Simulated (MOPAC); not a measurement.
**C2H8BN (SMILES BNCC): PM3**

What is the vertical ionisation energy of C2H8BN at PM3? 

Program for the calculation: MOPAC 23.2.5.

4 further runs of the same task are left out: 4 set aside as unsound or not needed.

## (1) The molecule

The species is C2H8BN (12 atoms), meant as a singlet with charge 0. SMILES: `BNCC`. Geometry: optimised at PM3. This is one conformer, not always the lowest.

Bond lengths: B1–N2 1.379 Å, N2–C3 1.482 Å, C3–C4 1.517 Å, B1–H5 1.135 Å, B1–H6 1.135 Å, N2–H7 0.991 Å, C3–H8 1.110 Å, C3–H9 1.110 Å, C4–H10 1.099 Å, C4–H11 1.098 Å, C4–H12 1.098 Å. Some angles: B1–N2–C3 125.3°, N2–C3–C4 112.5°, B1–N2–H7 123.4°, C3–N2–H7 111.4°, N2–B1–H5 121.9°, N2–B1–H6 123.9°, N2–C3–H8 108.7°, N2–C3–H9 109.2°, C4–C3–H8 110.3°, C4–C3–H9 109.9°.

## (2) Vibrational wavenumbers at PM3

Input file run.mop:

```
PM3 FORCE THERMO SINGLET THREADS=1 AUX(PRECISION=6)
frequencies of C2H8BN
BNCC
B     -1.709712 +1     1.029841 +1     0.364297 +1
N     -0.348895 +1     0.841614 +1     0.242302 +1
C      0.361318 +1    -0.440732 +1     0.461667 +1
C      1.219424 +1    -0.839609 +1    -0.723867 +1
H     -2.192361 +1     2.042144 +1     0.192352 +1
H     -2.440596 +1     0.207755 +1     0.643116 +1
H      0.280728 +1     1.564415 +1    -0.008825 +1
H     -0.387678 +1    -1.230863 +1     0.678363 +1
H      0.990906 +1    -0.358411 +1     1.372562 +1
H      1.989459 +1    -0.089434 +1    -0.951820 +1
H      1.738999 +1    -1.785073 +1    -0.520448 +1
H      0.624062 +1    -0.986546 +1    -1.635220 +1
```

On the command line:

```sh
$ mopac run.mop
```

run.out:

```text
MOPAC v23.2.5
PM3 CALCULATION RESULTS
[...]
           Empirical Formula: C2 H8 N B  =    12 atoms
      MOLECULAR POINT GROUP   :   C1
[...]
 DIPOLE           X         Y         Z       TOTAL
 POINT-CHG.     2.525     0.371     0.077     2.553
 HYBRID         0.633    -0.001    -0.012     0.633
 SUM            3.158     0.369     0.064     3.180
          GRADIENT NORM =   0.01720
[...]
          ZERO POINT ENERGY      64.476 KCAL/MOL
[...]
 FREQUENCY            81.96         C  3 -- C  4         +22.7% (633.4%)      0.0%
[...]
 FREQUENCY           175.95         C  4 -- H 11         +29.7% (341.4%)      0.0%
[...]
 FREQUENCY          3078.03         C  4 -- H 10         +67.5% ( 84.7%)     98.9%
[...]
 FREQUENCY          3083.46         C  4 -- H 11         +52.1% ( 74.5%)     97.7%
[...]
 FREQUENCY          3181.91         C  4 -- H 11         +38.8% ( 59.9%)     97.9%
[...]
 FREQUENCY          3414.67         N  2 -- H  7         +98.5% (100.0%)    100.0%
[...]
   TEMP. (K)   PARTITION FUNCTION   H.O.F.    ENTHALPY  HEAT CAPACITY ENTROPY
                                   KCAL/MOL   CAL/MOLE    CAL/K/MOL  CAL/K/MOL
 298.00  VIB.     0.9138D+01                  1692.1810    12.8717    10.0750
         ROT.     0.4351D+05                   888.2803     2.9808    24.2055
         INT.     0.3976D+06                  2580.4613    15.8525    34.2805
         TRA.     0.4150D+27                  1480.4672     4.9680    38.0351
         TOT.                      -21.078    4060.9284    20.8205    72.3156
 200.00  VIB.     0.3709D+01                   703.7136     7.5239     6.1236
         ROT.     0.2392D+05                   596.1613     2.9808    23.0168
[...]
           FORCE CONSTANT IN CARTESIAN COORDINATES (Millidynes/A)
    ATOM   CHEMICAL       X               Y               Z
   NUMBER   SYMBOL  FORCE CONSTANT  FORCE CONSTANT  FORCE CONSTANT
      1       B        8.975368        6.235860        1.759527
      2       N       11.455917        9.072528        1.727107
      3       C        8.327855        8.244786        8.011357
      4       C        8.211108        8.315566        8.157948
      5       H        1.489954        2.912595        0.311430
      6       H        1.626974        2.798813        0.316689
      7       H        2.580036        4.793517        0.317984
      8       H        2.200330        3.332204        0.707314
      9       H        1.647588        0.671431        3.875923
     10       H        2.423401        3.625376        0.726867
[...]
 * JOB ENDED NORMALLY *
[...]
```

Run time: 0.2 s. Hardware: 1 thread of Arm Neoverse N1, shared host.

## (3) The doublet cation: the energy at PM3

Input file mol.mop:

```
PM3 DOUBLET 1SCF DISP CHARGE=1 AUX(PRECISION=6) THREADS=1


B     -1.709712 +1     1.029841 +1     0.364297 +1
N     -0.348895 +1     0.841614 +1     0.242302 +1
C      0.361318 +1    -0.440732 +1     0.461667 +1
C      1.219424 +1    -0.839609 +1    -0.723867 +1
H     -2.192361 +1     2.042144 +1     0.192352 +1
H     -2.440596 +1     0.207755 +1     0.643116 +1
H      0.280728 +1     1.564415 +1    -0.008825 +1
H     -0.387678 +1    -1.230863 +1     0.678363 +1
H      0.990906 +1    -0.358411 +1     1.372562 +1
H      1.989459 +1    -0.089434 +1    -0.951820 +1
H      1.738999 +1    -1.785073 +1    -0.520448 +1
H      0.624062 +1    -0.986546 +1    -1.635220 +1
```

On the command line:

```sh
$ mopac mol.mop
```

mol.out, shortened:

```text
MOPAC v23.2.5
PM3 CALCULATION RESULTS
[...]
           Empirical Formula: C2 H8 N B  =    12 atoms
      MOLECULAR POINT GROUP   :   C1
[...]
     SCF FIELD WAS ACHIEVED
[...]
                              SUM =        216.20253 KCAL/MOL = FINAL HEAT OF FORMATION
          TOTAL ENERGY            =       -608.98796 EV
          ELECTRONIC ENERGY       =      -2173.31918 EV
          CORE-CORE REPULSION     =       1564.33122 EV
          COSMO AREA              =        111.76 SQUARE ANGSTROMS
          COSMO VOLUME            =         95.71 CUBIC ANGSTROMS
          IONIZATION POTENTIAL    =         17.592144 EV
          ALPHA SOMO LUMO (EV)    =        -17.592 -5.791
          BETA  SOMO LUMO (EV)    =        -17.632 -9.706
          NO. OF ALPHA ELECTRONS  =         12
          NO. OF BETA  ELECTRONS  =         11
          MOLECULAR WEIGHT        =         56.9019         POINT GROUP:  C1
[...]
                             CARTESIAN COORDINATES
   1    B       -1.709712000     1.029841000     0.364297000
[...]
              NET ATOMIC CHARGES AND DIPOLE CONTRIBUTIONS
  ATOM NO.   TYPE          CHARGE      No. of ELECS.   s-Pop       p-Pop
    1          B          -0.366354        3.3664     1.08746     2.27890
    2          N           0.804495        4.1955     1.20339     2.99211
    3          C          -0.241285        4.2413     1.20832     3.03297
    4          C          -0.120035        4.1200     1.13915     2.98089
    5          H           0.154226        0.8458     0.84577
    6          H           0.162760        0.8372     0.83724
    7          H           0.051593        0.9484     0.94841
    8          H           0.137143        0.8629     0.86286
    9          H           0.159470        0.8405     0.84053
   10          H           0.072967        0.9270     0.92703
   11          H           0.106358        0.8936     0.89364
   12          H           0.078662        0.9213     0.92134
 DIPOLE           X         Y         Z       TOTAL
 POINT-CHG.    -0.280     1.514     0.768     1.720
 HYBRID         0.517     0.086     0.063     0.528
 SUM            0.237     1.599     0.831     1.818
[...]
                    (S**2)  =    0.753128
[...]
 * JOB ENDED NORMALLY *
[...]
```

Run time: 0.04 s. Hardware: 1 thread of Arm Neoverse N1, shared host.

## (4) Results

Level: PM3.

| quantity | value |
| --- | --- |
| run 2, PM3: heat of formation | -21.1 kcal/mol |
| run 2, PM3: lowest harmonic wavenumber | 82 cm⁻¹ |
| run 2, PM3: highest harmonic wavenumber | 3415 cm⁻¹ |
| run 2, PM3: zero-point energy | 269.8 kJ/mol |
| doublet cation: total energy | -22.37989 Eh |
| doublet cation: HOMO energy (over α and β) | -17.59 eV |
| doublet cation: LUMO energy (over α and β) | -9.71 eV |
| doublet cation: heat of formation | 216.2 kcal/mol |
| doublet cation: ⟨S²⟩ | 0.753 |
| vertical ionisation energy (to the doublet cation) | 10.289 eV |

What this shows: The vertical ionisation energy comes to 10.29 eV (237 kcal/mol). All 30 modes (run 2, PM3) are real, so the shape is a minimum at this level.
